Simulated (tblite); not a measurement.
**One shape, several levels: C2H6BrNSi (SMILES [H]/N=C/C[SiH2]Br)**

Aim: a comparison of 3 runs (GFN2-xTB, GFN1-xTB) of C2H6BrNSi. The job is set up through a Python script.

Program for the calculation: tblite 0.8.0.

4 further runs of the same task are left out: 4 set aside as unsound or not needed.

## 1. Starting point

The species is C2H6BrNSi (11 atoms), meant as a singlet with charge 0. SMILES: `[H]/N=C/C[SiH2]Br`. Geometry: relaxed at GFN2-xTB. This is one conformer, not always the lowest.

Bond lengths: N1–C2 1.254 Å, C2–C3 1.482 Å, C3–Si4 1.904 Å, Si4–Br5 2.209 Å, N1–H6 1.016 Å, C2–H7 1.103 Å, C3–H8 1.090 Å, C3–H9 1.091 Å, Si4–H10 1.455 Å, Si4–H11 1.457 Å. Some angles: N1–C2–C3 120.3°, C2–C3–Si4 110.5°, C3–Si4–Br5 109.6°, N1–C2–H7 125.0°, C3–C2–H7 114.6°, C2–N1–H6 116.3°, C2–C3–H8 109.9°, C2–C3–H9 109.0°, Si4–C3–H8 108.5°, Si4–C3–H9 109.9°.

## 2. The polarisability at GFN2-xTB (run 1)

job.py

```python
import json
import numpy as np
from tblite.interface import Calculator
from tblite.library import ffi

symbols = ["N", "C", "C", "Si", "Br", "H", "H", "H", "H", "H", "H"]
numbers = np.array([7, 6, 6, 14, 35, 1, 1, 1, 1, 1, 1])
positions = np.array([  # bohr
    [-2.668690, 1.237941, 2.708696],
    [-0.417063, 0.668377, 2.241914],
    [0.176425, -1.489236, 0.556638],
    [1.231591, -0.309613, -2.674813],
    [-1.990637, 1.489577, -4.626881],
    [-2.942908, 2.766805, 3.838128],
    [1.249733, 1.695954, 2.955551],
    [1.696596, -2.617290, 1.369314],
    [-1.501614, -2.669862, 0.359974],
    [2.009875, -2.421155, -4.255531],
    [3.156674, 1.648484, -2.472990],
])

def dipole(field):
    calc = Calculator("GFN2-xTB", numbers, positions, charge=0, uhf=0)
    calc.set("verbosity", 0)
    calc.set("accuracy", 0.3)
    calc.set("mixer-damping", 0.6)
    calc.set("max-iter", 100)
    calc.add("spin-polarization", 1.0)
    calc.add("electric-field", ffi.new("double[3]", list(field)))
    return calc.singlepoint()

F = 0.001  # field step, atomic units
res = dipole([0.0, 0.0, 0.0])
alpha = np.array([(dipole(F * v).get('dipole') - dipole(-F * v).get('dipole')) / (2 * F) for v in np.eye(3)])
print(f"E = {res.get('energy'):.8f} Eh")
print("polarizability tensor (bohr^3)")
for row in alpha:
    print("".join(f"{v:12.4f}" for v in row))
w = np.linalg.eigvalsh((alpha + alpha.T) / 2)
print("principal values", np.round(w, 3), " isotropic %.3f" % w.mean())
out = {k: np.asarray(res.get(k)).tolist() for k in ("energy", "gradient", "charges", "dipole", "orbital-energies", "orbital-occupations")}
out.update(symbols=symbols, positions=(positions * 0.529177210903).tolist(), alpha=alpha.tolist())
json.dump(out, open("results.json", "w"))
```

Launch:

```console
$ python job.py
```

Output:

```text
E = -16.08620593 Eh
polarizability tensor (bohr^3)
    114.8251    -21.8133     12.0340
    -21.8142     89.6700     -5.5250
     12.0368     -5.5260    103.5442
principal values [ 77.001  97.758 133.28 ]  isotropic 102.680
```

Run time: 0.18 s. Hardware: 1 thread of Arm Neoverse V2, shared host.

## 3. Energy and gradient at GFN1-xTB (run 2)

xtb_job.py

```python
"""GFN1-xTB energy and gradient"""
import json
import numpy as np
from tblite.interface import Calculator

symbols = ["N", "C", "C", "Si", "Br", "H", "H", "H", "H", "H", "H"]
numbers = np.array([7, 6, 6, 14, 35, 1, 1, 1, 1, 1, 1])
positions = np.array([  # bohr
    [-2.668690, 1.237941, 2.708696],
    [-0.417063, 0.668377, 2.241914],
    [0.176425, -1.489236, 0.556638],
    [1.231591, -0.309613, -2.674813],
    [-1.990637, 1.489577, -4.626881],
    [-2.942908, 2.766805, 3.838128],
    [1.249733, 1.695954, 2.955551],
    [1.696596, -2.617290, 1.369314],
    [-1.501614, -2.669862, 0.359974],
    [2.009875, -2.421155, -4.255531],
    [3.156674, 1.648484, -2.472990],
])

calculator = Calculator("GFN1-xTB", numbers, positions, charge=0, uhf=0)
calculator.set("verbosity", 0)
res = calculator.singlepoint()

print(f"Total energy: {res.get('energy') * 2625.4996:.8f} kJ/mol")
eps = np.atleast_2d(res.get("orbital-energies")) * 27.211386
occ = np.atleast_2d(res.get("orbital-occupations"))
filled = occ.sum(axis=0) if eps.shape[0] == 1 else occ[0]
homo = np.nonzero(filled > 0.5)[0].max()
print("  MO   occupation   energy/eV")
for i in range(max(0, homo - 4), min(eps.shape[1], homo + 5)):
    print(f"{i + 1:4d} {filled[i]:10.4f} {eps[0, i]:12.4f}")
mu = res.get("dipole") * 2.541746
print(f"dipole: {np.linalg.norm(mu):.4f} D, components " + " ".join(f"{c:.4f}" for c in mu))
q = res.get("charges")
g = res.get("gradient")
print("atom     charge      dE/dx        dE/dy        dE/dz   (Eh/bohr)")
for i, s in enumerate(symbols):
    print(f"{s:<2}{i + 1:<3} {q[i]:9.4f} {g[i, 0]:12.7f} {g[i, 1]:12.7f} {g[i, 2]:12.7f}")
print(f"gradient norm {np.linalg.norm(g):.6f} Eh/bohr")
out = {k: np.asarray(res.get(k)).tolist() for k in ("energy", "gradient", "charges", "dipole", "orbital-energies", "orbital-occupations")}
out.update(symbols=symbols, positions=(positions * 0.529177210903).tolist())
json.dump(out, open("results.json", "w"))
```

Launch:

```console
$ python xtb_job.py
```

Output:

```text
Total energy: -43125.56840809 kJ/mol
  MO   occupation   energy/eV
  11     2.0000     -12.8118
  12     2.0000     -12.5334
  13     2.0000     -12.3190
  14     2.0000     -11.6526
  15     2.0000     -11.1211
  16     0.0000      -6.7767
  17     0.0000      -5.5317
  18     0.0000      -5.1136
  19     0.0000      -4.3365
dipole: 3.5285 D, components 3.1758 -0.2599 1.5154
atom     charge      dE/dx        dE/dy        dE/dz   (Eh/bohr)
N 1     -0.4405    0.0148287    0.0000548    0.0008752
C 2      0.1984   -0.0113558   -0.0020206   -0.0031028
C 3     -0.1559   -0.0051836    0.0014564    0.0057209
Si4      0.2815   -0.0066730   -0.0003398    0.0055537
Br5     -0.0568    0.0103384   -0.0056481    0.0060044
H 6      0.1953   -0.0030433   -0.0033800   -0.0030430
H 7      0.0007    0.0022816   -0.0013640   -0.0017447
H 8      0.0503   -0.0011256    0.0037801   -0.0047246
H 9      0.0625    0.0026228    0.0043314   -0.0015603
H 10    -0.0670   -0.0022186   -0.0018570   -0.0030626
H 11    -0.0684   -0.0004715    0.0049869   -0.0009163
gradient norm 0.028724 Eh/bohr
```

Wall time 0.12 s (1 thread of Arm Neoverse V2, shared host).

## 4. The charge distribution at GFN1-xTB (GBSA ether) (run 3)

xtb_job.py

```python
import json
import numpy as np
from tblite.interface import Calculator
from tblite.interface import symbols_to_numbers

geometry = """
N     -1.412210     0.655090     1.433380
C     -0.220700     0.353690     1.186370
C      0.093360    -0.788070     0.294560
Si     0.651730    -0.163840    -1.415450
Br    -1.053400     0.788250    -2.448440
H     -1.557320     1.464130     2.031050
H      0.661330     0.897460     1.564010
H      0.897800    -1.385010     0.724610
H     -0.794620    -1.412830     0.190490
H      1.063580    -1.281220    -2.251930
H      1.670440     0.872340    -1.308650
"""
lines = [l.split() for l in geometry.strip().splitlines()]
symbols = [l[0] for l in lines]
numbers = np.array(symbols_to_numbers(symbols))
positions = np.array([l[1:4] for l in lines], float) / 0.529177210903

def run(charge, uhf):
    xtb = Calculator("GFN1-xTB", numbers, positions, charge=charge, uhf=uhf)
    xtb.set("verbosity", 0)
    xtb.add("spin-polarization", 1.0)
    xtb.add("gbsa-solvation", "ether")
    return xtb.singlepoint()

states = [[0, 0], [0, 2], [0, 4]]  # charge, unpaired electrons
runs = [run(q, n) for q, n in states]
e = np.array([x.get('energy') for x in runs])
for (q, n), x in zip(states, e):
    print(f"charge {q:+d}, {n} unpaired: E = {x:.8f} Eh, relative {(x - e[0]) * 2625.4996:.4f} kJ/mol")
out = {k: np.asarray(runs[0].get(k)).tolist() for k in ("energy", "gradient", "charges", "dipole", "orbital-energies", "orbital-occupations")}
out.update(symbols=symbols, positions=(positions * 0.529177210903).tolist(), state_energies=e.tolist(), state_charges=[x.get("charges").tolist() for x in runs])
json.dump(out, open("results.json", "w"))
```

Launch:

```console
$ python xtb_job.py
```

Output:

```text
charge +0, 0 unpaired: E = -16.43733936 Eh, relative 0.0000 kJ/mol
charge +0, 2 unpaired: E = -16.28718968 Eh, relative 394.2179 kJ/mol
charge +0, 4 unpaired: E = -16.05603341 Eh, relative 1001.1186 kJ/mol
```

Run time: 0.14 s. Hardware: 1 thread of Arm Neoverse V2, shared host.

Atomic charges (e):

| atom | Mulliken |
| --- | --- |
| N1 | -0.486 |
| C2 | +0.202 |
| C3 | -0.162 |
| Si4 | +0.285 |
| Br5 | -0.063 |
| H6 | +0.213 |
| H7 | +0.013 |
| H8 | +0.063 |
| H9 | +0.060 |
| H10 | -0.062 |
| H11 | -0.063 |

## 5. All runs side by side

| run | level | task | accuracy | energy (Eh) | dipole moment (D) | HOMO energy (eV) | LUMO energy (eV) | wall time |
| --- | --- | --- | --- | --- | --- | --- | --- | --- |
| 1 | GFN2-xTB | polarizability | 0.3 | -16.086206 | 6.42 | -10.44 | -6.73 | 0.18 s |
| 2 | GFN1-xTB | gradient | – | -16.425662 | 3.53 | -11.12 | -6.78 | 0.12 s |
| 3 | GFN1-xTB (GBSA ether) | properties | – | -16.437339 | 3.78 | -11.27 | -6.91 | 0.14 s |

## 6. Results

| quantity | value |
| --- | --- |
| run 3: total energy | -16.43734 Eh |
| run 3: dipole moment | 3.78 D |
| run 3: HOMO energy | -11.27 eV |
| run 3: LUMO energy | -6.91 eV |
| run 3: HOMO–LUMO gap | 4.36 eV |
| run 3: largest force on an atom | 0.922 eV/Å |

What this shows: The dipole moment (its size) runs from 3.53 D (GFN1-xTB) to 6.42 D (GFN2-xTB). The HOMO–LUMO gap runs from 3.71 eV (GFN2-xTB) to 4.36 eV (GFN1-xTB). The two ends differ in method and solvent. Force-field and semi-empirical energies have zeros of their own, so their totals don't compare. All runs together took 0.44 s, the longest 0.18 s.
